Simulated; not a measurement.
**CH6S2Si2: geometry optimisation**

Program: an electronic-structure code. Level of theory: RKS B3LYP-D4/def2-SVP. These are calculated values, not measurements.

## Step 1: Starting geometry

SMILES `C[SiH]1[SiH2]SS1`, 11 atoms, charge 0, spin multiplicity 1.

Atoms are counted from 1 here; the program's logs count them from 0.

Bond lengths: C1–Si2 1.884 Å, C1–H6 1.110 Å, C1–H7 1.109 Å, C1–H8 1.108 Å, Si2–Si3 2.338 Å, Si2–S5 2.206 Å, Si2–H9 1.507 Å, Si3–S4 2.199 Å, Si3–H10 1.507 Å, Si3–H11 1.507 Å, S4–S5 2.180 Å. Angles: Si2–C1–H6 110.7°, Si2–C1–H7 110.4°, Si2–C1–H8 109.6°, H6–C1–H7 108.6°, H6–C1–H8 108.8°, H7–C1–H8 108.7°, C1–Si2–Si3 114.3°, C1–Si2–S5 112.7°, C1–Si2–H9 111.2°, Si3–Si2–S5 83.7°, Si3–Si2–H9 121.8°, S5–Si2–H9 109.9°, Si2–Si3–S4 84.2°, Si2–Si3–H10 114.1°, Si2–Si3–H11 123.6°, S4–Si3–H10 112.4°, S4–Si3–H11 110.5°, H10–Si3–H11 109.3° and more.

Coordinates:

```xyz
11

C    -1.6853   -0.3563    0.5041
Si    0.0583    0.2987    0.7860
Si    1.6267   -0.4331   -0.7856
S     0.8333    1.2091   -2.0136
S     0.3914    2.2646   -0.1576
H    -1.7813   -1.3927    0.8891
H    -2.4268    0.2842    1.0233
H    -1.9121   -0.3551   -0.5805
H     0.3817    0.3736    2.2557
H     3.0592   -0.2061   -0.3781
H     1.5202   -1.7437   -1.5224
```

## Step 2: Relaxation

Input file input.yaml:

```yaml
crystal:
  periodic: [false, false, false]
  atoms:
    - { symbol: C, position_ang: [-1.685306, -0.35633, 0.504057] }
    - { symbol: Si, position_ang: [0.058299, 0.298704, 0.786041] }
    - { symbol: Si, position_ang: [1.626749, -0.433117, -0.785561] }
    - { symbol: S, position_ang: [0.833268, 1.209099, -2.013573] }
    - { symbol: S, position_ang: [0.391383, 2.264553, -0.157605] }
    - { symbol: H, position_ang: [-1.781268, -1.39266, 0.889096] }
    - { symbol: H, position_ang: [-2.426805, 0.284212, 1.02328] }
    - { symbol: H, position_ang: [-1.91208, -0.35511, -0.580532] }
    - { symbol: H, position_ang: [0.381729, 0.373571, 2.255724] }
    - { symbol: H, position_ang: [3.059246, -0.206145, -0.378066] }
    - { symbol: H, position_ang: [1.520183, -1.743677, -1.522361] }
basis:
  gaussian: { orbitals: def2-SVP }
hamiltonian:
  xc: { name: B3LYP }
  dispersion: d4
output:
  forces: true
relax:
  f_tol: 0.003
  max_steps: 120
```

Command:

```bash
$ dft run input.yaml --threads 1 --pin off --max-ram 2560MiB --backend cpu --events-out ev --progress --plain --runs-dir out
```

**Question.** How long does this run take on 1 thread of Arm Neoverse V2, shared host, and how much memory does it need?

About 57 s, with a peak of 0.28 GiB.
